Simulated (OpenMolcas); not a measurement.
# B, step by step, part 2 of 2

OpenMolcas 26.06. Earlier steps stand in the parts before.

**3. The B atom: a single-point energy at MRCI(3,4)/cc-pVDZ (run 9)**

The input, geom.xyz:

```xyz
1

B      0.000000     0.000000     0.000000
```

The input, step9.input:

```
* B MRCI

&GATEWAY
  BASLIB
  $CurrDir
  COORD
  geom.xyz
  BASIS
  cc-pVDZ
  GROUP
  NoSym

&SEWARD

&RASSCF
  FILEORB
  $CurrDir/step2.RasOrb
  SPIN
  2
  NACTEL
  3 0 0
  INACTIVE
  1
  RAS2
  4
  ORBLISTING
  Few
  ORBAPPEAR
  Compact

&MOTRA
  LUMORB
  FROZEN
  1

&GUGA
  ELECTRONS
  3
  SPIN
  2
  INACTIVE
  0
  ACTIVE
  4
  CIALL
  1

&MRCI
  SDCI
```

The basis set cc-pVDZ is read from a file made from the Basis Set Exchange's data (not shown).

Command:

```console
export MOLCAS_MEM=1860
pymolcas step9.input > step9.log
```

The program printed:

```text
--- Start Module: gateway ---

                                              &GATEWAY

                       available to each process: 1.9 GB of memory, 1 thread

 Basis Set     1 Label: B.CC-PVDZ
 Basis set is read from library:.
 basistype.tbl is not found

++    Symmetry information:
      ---------------------

                    Character Table for C1

                             E
                    a        1  x, y, xy, Rz, z, xz, Ry, yz, Rx, I
--

++    Basis set information:
      ----------------------

      Basis set label: B.CC-PVDZ.........

      Electronic valence basis set:
      ------------------
      Associated Effective Charge   5.000000 au
      Associated Actual Charge      5.000000 au
      Nuclear Model: Point charge

      Shell  nPrim  nBasis  Cartesian Spherical Contaminant
         s       9       3        X
         p       4       2        X
         d       1       1                 X
--

++    Molecular structure info:
      -------------------------

                    ************************************************
                    **** Cartesian Coordinates / bohr, angstrom ****
                    ************************************************

     Center  Label                x              y              z                     x              y              z
        1      B1               0.000000       0.000000       0.000000              0.000000       0.000000       0.000000
--

            Nuclear Potential Energy              0.00000000 au

--- Stop Module: gateway /rc=_RC_ALL_IS_WELL_ ---

--- Start Module: seward ---

                                              &SEWARD

                       available to each process: 1.9 GB of memory, 1 thread

               SEWARD will generate:
                  Multipole Moment integrals up to order  2
                  Kinetic Energy integrals
                  Nuclear Attraction integrals (point charge)
                  One-Electron Hamiltonian integrals
                  Velocity integrals
                  Orbital angular momentum around (  0.0000   0.0000   0.0000 )
                  Velocity quadrupole around (  0.0000   0.0000   0.0000 )
                  Two-Electron Repulsion integrals

                   Integrals are discarded if absolute value <: 1.00E-14
                   Integral cutoff threshold is set to       <: 1.00E-16

            Nuclear Potential Energy              0.00000000 au

      Basis set specifications :
      Symmetry species         a
      Basis functions           14

--- Stop Module: seward /rc=_RC_ALL_IS_WELL_ ---
--- Module seward spent 1 second ---

--- Start Module: rasscf ---

                                              &RASSCF

                       available to each process: 1.9 GB of memory, 1 thread

      Header of the ONEINT file:
      --------------------------

      OrdInt status: non-squared

      Cartesian coordinates in angstrom:
      -----------------------------------------------------
      No.  Label        X            Y            Z
      -----------------------------------------------------
       1   B1         0.00000000   0.00000000   0.00000000
      -----------------------------------------------------
      Nuclear repulsion energy =    0.00000000

++    Wave function specifications:
      -----------------------------

      Number of closed shell electrons           2
      Number of electrons in active shells       3
      Max number of holes in RAS1 space          0
      Max nr of electrons in RAS3 space          0
      Number of inactive orbitals                1
      Number of active orbitals                  4
      Number of secondary orbitals               9
      Spin quantum number                      0.5
      State symmetry                             1
--

++    Orbital specifications:
      -----------------------

      Symmetry species                           1
                                                 a
      Frozen orbitals                            0
      Inactive orbitals                          1
      Active orbitals                            4
      RAS1 orbitals                              0
      RAS2 orbitals                              4
      RAS3 orbitals                              0
      Secondary orbitals                         9
      Deleted orbitals                           0
      Number of basis functions                 14
--

++    CI expansion specifications:
      ----------------------------

      Number of CSFs                            20
      Number of determinants                    24
      Number of root(s) required                 1
      Root chosen for geometry opt.              1
      CI root used                               1

      highest root included in the CI            1
      max. size of the explicit Hamiltonian     20
--

++    Optimization specifications:
      ----------------------------

      RASSCF algorithm: Conventional
      Maximum number of macro iterations       200
      Maximum number of SX iterations          100
      Threshold for RASSCF energy            1.000E-08
      Threshold for max MO rotation          1.000E-01
      Threshold for max BLB element          1.000E-04
      Level shift parameter                  5.000E-01
      Make Quasi-Newton update
--

      The MO-coefficients are taken from the file:
      step2.RasOrb
      Title: RASSCF average (pseudo-natural) orbitals

      Total molecular charge    0.00

[... 4 lines left out ...]
                                         RASSCF iterations: Energy and convergence statistics
[... 8 lines left out ...]
      Convergence after  4 iterations
[... 7 lines left out ...]
      Note: transformation to natural orbitals
[... 2 lines left out ...]
      printout of CI-coefficients larger than  0.05 for root  1
      energy=     -24.560360
      conf/sym  1111     Coeff  Weight
[... 4 lines left out ...]
      Natural orbitals and occupation numbers for root  1
[... 3 lines left out ...]
      *                                                    Final results                                                     *
[... 2 lines left out ...]
++    Final optimization conditions:
[... 3 lines left out ...]
      RASSCF energy for state  1                    -24.56035996
[... 9 lines left out ...]
      Final state energy(ies):
[... 2 lines left out ...]
::    RASSCF root number  1 Total energy:    -24.56035996
[... 23 lines left out ...]
      Von Neumann Entropy (Root   1) =  0.85798
[... 37 lines left out ...]
      Dipole Moment (debye):
[... 36 lines left out ...]
      Natural orbitals for root   1 are written to the RASORB.1 file
      Spin density orbitals for root   1 are written to the SPDORB.1 file
[... 9 lines left out ...]
      *** WARNING: Default frozen orbitals is overwritten by user input.
[... 13 lines left out ...]
      Nuclear repulsion energy =    0.00000000
[... 121 lines left out ...]
      Nuclear repulsion energy =    0.00000000
[... 22 lines left out ...]
      ENERGY CONVERGENCE THRESHOLD  1.00E-08
[... 94 lines left out ...]
                  ROOT      1              2              3
[... 12 lines left out ...]
          CONVERGENCE STATISTICS:
[... 8 lines left out ...]
  CONVERGENCE IN ENERGY.
[... 1 line left out ...]
               FINAL RESULTS FOR STATE NR   1
[... 1 line left out ...]
            REFERENCE CI ENERGY:   -24.56035996
         EXTRA-REFERENCE WEIGHT:     0.02320924
          CI CORRELATION ENERGY:    -0.02949122
                      CI ENERGY:   -24.58985118
[... 1 line left out ...]
               CORRECTED ENERGY:   -24.59055191
[... 1 line left out ...]
               CORRECTED ENERGY:   -24.59008112
[... 137 lines left out ...]
 NATURAL ORBITALS OF STATE NR.  1
[... 2 lines left out ...]
 NATURAL ORBITALS IN AO BASIS. IN EACH SYMMETRY,
[... 4 lines left out ...]
                            SYMMETRY LABEL  1

     ORBITAL             1       2       3       4       5       6       7       8       9      10
     OCC.NO.         2.00000 1.87888 0.98688 0.05205 0.05205 0.00870 0.00573 0.00525 0.00525 0.00440

   1  B1     1s       0.9999  0.0213  0.0000 -0.0000  0.0000 -0.4235 -0.0000 -0.0000 -0.0000  0.4788
[... 12 lines of this table left out ...]
  14  B1     3d2+    -0.0001  0.0015  0.0000 -0.0000 -0.0000  0.1621  0.0000 -0.4465  0.3395  0.1436

     ORBITAL            11      12      13      14
     OCC.NO.         0.00026 0.00026 0.00015 0.00015

   1  B1     1s       0.0000 -0.0000  0.0000 -0.0000
[... 12 lines of this table left out ...]
  14  B1     3d2+     0.0483  0.7976 -0.0000 -0.0000
  **********************************************************************

 MULLIKEN CHARGES FOR STATE NR  1

++    Molecular charges:
      ------------------

      Mulliken charges per centre and basis function type
      ---------------------------------------------------

                B1
      1s       3.8851
      2px      0.1120
      2pz      0.6379
      2py      0.3471
      3d2+     0.0021
      3d1+     0.0037
      3d0      0.0050
      3d1-     0.0049
      3d2-     0.0021
      Total    5.0000

      N-E     -0.0000

      Total electronic charge=    5.000000

      Total            charge=   -0.000000
--

  **********************************************************************

  SUMMARY OF ENERGIES:
                ROOT:       1
        TOTAL ENERGY:    -24.58985118
 DAVIDSON CORRECTION:     -0.00070073
     ACPF CORRECTION:     -0.00022994

  Energies, machine-readable format:
  CI State   1     Total energy:    -24.58985118     QDav:     -0.00070073     QACPF:     -0.00022994

  EXPECTATION VALUES OF VARIOUS OPERATORS:
 (Note: Electronic multipoles include a negative sign.)

    PROPERTY :MLTPL  0   COMPONENT:   1
     GAUGE ORIGIN:      0.00000000      0.00000000      0.00000000
             ROOT:       1
       ELECTRONIC:     -5.00000000
          NUCLEAR:      5.00000000
            TOTAL:     -0.00000000

    PROPERTY :MLTPLS 0   COMPONENT:   1
     GAUGE ORIGIN:      0.00000000      0.00000000      0.00000000
             ROOT:       1
       ELECTRONIC:     -5.00000000
          NUCLEAR:      5.00000000
            TOTAL:     -0.00000000

    PROPERTY :MLTPL  1   COMPONENT:   1
     GAUGE ORIGIN:      0.00000000      0.00000000      0.00000000
             ROOT:       1
       ELECTRONIC:      0.00000000
          NUCLEAR:      0.00000000
            TOTAL:      0.00000000

    PROPERTY :MLTPL  1   COMPONENT:   2
     GAUGE ORIGIN:      0.00000000      0.00000000      0.00000000
             ROOT:       1
       ELECTRONIC:      0.00000000
          NUCLEAR:      0.00000000
            TOTAL:      0.00000000

    PROPERTY :MLTPL  1   COMPONENT:   3
     GAUGE ORIGIN:      0.00000000      0.00000000      0.00000000
             ROOT:       1
       ELECTRONIC:     -0.00000000
          NUCLEAR:      0.00000000
            TOTAL:     -0.00000000

    PROPERTY :MLTPL  2   COMPONENT:   1
     GAUGE ORIGIN:      0.00000000      0.00000000      0.00000000
             ROOT:       1
       ELECTRONIC:     -4.56035879
          NUCLEAR:      0.00000000
            TOTAL:     -4.56035879

    PROPERTY :MLTPL  2   COMPONENT:   2
     GAUGE ORIGIN:      0.00000000      0.00000000      0.00000000
             ROOT:       1
       ELECTRONIC:      0.32162769
          NUCLEAR:      0.00000000
            TOTAL:      0.32162769

    PROPERTY :MLTPL  2   COMPONENT:   3
     GAUGE ORIGIN:      0.00000000      0.00000000      0.00000000
             ROOT:       1
       ELECTRONIC:      0.45325176
          NUCLEAR:      0.00000000
            TOTAL:      0.45325176

    PROPERTY :MLTPL  2   COMPONENT:   4
     GAUGE ORIGIN:      0.00000000      0.00000000      0.00000000
             ROOT:       1
       ELECTRONIC:     -5.12993737
          NUCLEAR:      0.00000000
            TOTAL:     -5.12993737

    PROPERTY :MLTPL  2   COMPONENT:   5
     GAUGE ORIGIN:      0.00000000      0.00000000      0.00000000
             ROOT:       1
       ELECTRONIC:     -1.00673729
          NUCLEAR:      0.00000000
            TOTAL:     -1.00673729

    PROPERTY :MLTPL  2   COMPONENT:   6
     GAUGE ORIGIN:      0.00000000      0.00000000      0.00000000
             ROOT:       1
       ELECTRONIC:     -5.83429412
          NUCLEAR:      0.00000000
            TOTAL:     -5.83429412

    PROPERTY :KINETIC    COMPONENT:   1
     GAUGE ORIGIN:      0.00000000      0.00000000      0.00000000
             ROOT:       1
       ELECTRONIC:     24.58180985
          NUCLEAR:      0.00000000
            TOTAL:     24.58180985

    PROPERTY :ATTRACT    COMPONENT:   1
     GAUGE ORIGIN:      0.00000000      0.00000000      0.00000000
             ROOT:       1
       ELECTRONIC:    -56.93444270
          NUCLEAR:      0.00000000
            TOTAL:    -56.93444270

    PROPERTY :ATTRACTS   COMPONENT:   1
     GAUGE ORIGIN:      0.00000000      0.00000000      0.00000000
             ROOT:       1
       ELECTRONIC:    -56.93444270
          NUCLEAR:      0.00000000
            TOTAL:    -56.93444270

    PROPERTY :MLTPV  2   COMPONENT:   1
     GAUGE ORIGIN:      0.00000000      0.00000000      0.00000000
             ROOT:       1
       ELECTRONIC:      4.92603277
          NUCLEAR:      0.00000000
            TOTAL:      4.92603277

    PROPERTY :MLTPV  2   COMPONENT:   2
     GAUGE ORIGIN:      0.00000000      0.00000000      0.00000000
             ROOT:       1
       ELECTRONIC:      0.00441315
          NUCLEAR:      0.00000000
            TOTAL:      0.00441315

    PROPERTY :MLTPV  2   COMPONENT:   3
     GAUGE ORIGIN:      0.00000000      0.00000000      0.00000000
             ROOT:       1
       ELECTRONIC:      0.00621922
          NUCLEAR:      0.00000000
            TOTAL:      0.00621922

    PROPERTY :MLTPV  2   COMPONENT:   4
     GAUGE ORIGIN:      0.00000000      0.00000000      0.00000000
             ROOT:       1
       ELECTRONIC:      4.91958947
          NUCLEAR:      0.00000000
            TOTAL:      4.91958947

    PROPERTY :MLTPV  2   COMPONENT:   5
     GAUGE ORIGIN:      0.00000000      0.00000000      0.00000000
             ROOT:       1
       ELECTRONIC:     -0.01381376
          NUCLEAR:      0.00000000
            TOTAL:     -0.01381376

    PROPERTY :MLTPV  2   COMPONENT:   6
     GAUGE ORIGIN:      0.00000000      0.00000000      0.00000000
             ROOT:       1
       ELECTRONIC:      4.91162150
          NUCLEAR:      0.00000000
            TOTAL:      4.91162150

    PROPERTY :ONEHAM     COMPONENT:   1
     GAUGE ORIGIN:      0.00000000      0.00000000      0.00000000
             ROOT:       1
       ELECTRONIC:    -32.35263285
          NUCLEAR:      0.00000000
            TOTAL:    -32.35263285

    PROPERTY :ONEHAM 0   COMPONENT:   1
     GAUGE ORIGIN:      0.00000000      0.00000000      0.00000000
             ROOT:       1
       ELECTRONIC:    -32.35263285
          NUCLEAR:      0.00000000
            TOTAL:    -32.35263285

    PROPERTY :FCKINT     COMPONENT:   1
     GAUGE ORIGIN:      0.00000000      0.00000000      0.00000000
             ROOT:       1
       ELECTRONIC:    -17.21518571
          NUCLEAR:      0.00000000
            TOTAL:    -17.21518571

--- Stop Module: mrci /rc=_RC_ALL_IS_WELL_ ---

.##################.
.# Happy landing! #.
.##################.

    Timing: Wall=2.59 User=2.07 System=0.50
```

It took 2.9 s on 1 thread of Intel Xeon Platinum 8259CL at 2.50GHz (Skylake/Cascade Lake), shared host; peak memory 0.37 GiB.

**4. The series**

| run | level | active rule | inactive | energy (Eh) | dipole moment (D) of the reference | wall time |
| --- | --- | --- | --- | --- | --- | --- |
| 1 | ROHF/cc-pVDZ | – | – | -24.526591 | 0.00 | 3.3 s |
| 2 | CASSCF(3,4)/cc-pVDZ | full valence | 1 | -24.560360 | 0.00 | 2.5 s |
| 3 | CASPT2(3,4)/cc-pVDZ | full valence | 1 | -24.580946 | 0.00 | 3 s |
| 4 | CASPT2[IPEA 0](3,4)/cc-pVDZ | full valence | 1 | -24.584235 | 0.00 | 2.3 s |
| 5 | SC-NEVPT2(3,4)/cc-pVDZ | full valence | 1 | -24.581476 | 0.00 | 2.4 s |
| 6 | PC-NEVPT2(3,4)/cc-pVDZ | full valence | 1 | -24.581538 | 0.00 | 2.3 s |
| 7 | MC-PDFT[tPBE](3,4)/cc-pVDZ | full valence | 1 | -24.610646 | 0.00 | 2.4 s |
| 8 | MC-PDFT[ftPBE](3,4)/cc-pVDZ | full valence | 1 | -24.620541 | 0.00 | 2.4 s |
| 9 | MRCI(3,4)/cc-pVDZ | full valence | 1 | -24.589851 | 0.00 | 2.9 s |

**5. Results**

What follows sums up all 2 parts.

```
                                     quantity         value
                  B atom, run 9: total energy  -24.58985 Eh
B atom, run 9: dipole moment (CASSCF density)        0.00 D
```

What this shows: Below the ROHF energy at the same shape and in the same basis (cc-pVDZ): CASSCF(3,4) -33.8 mEh; CASPT2(3,4) -54.4 mEh; CASPT2[IPEA 0](3,4) -57.6 mEh; SC-NEVPT2(3,4) -54.9 mEh; PC-NEVPT2(3,4) -54.9 mEh; MRCI(3,4) -63.3 mEh. Active-space methods hold only the correlation inside their space unless a perturbation or CI step follows. All runs together took 23 s, the longest 3.3 s.
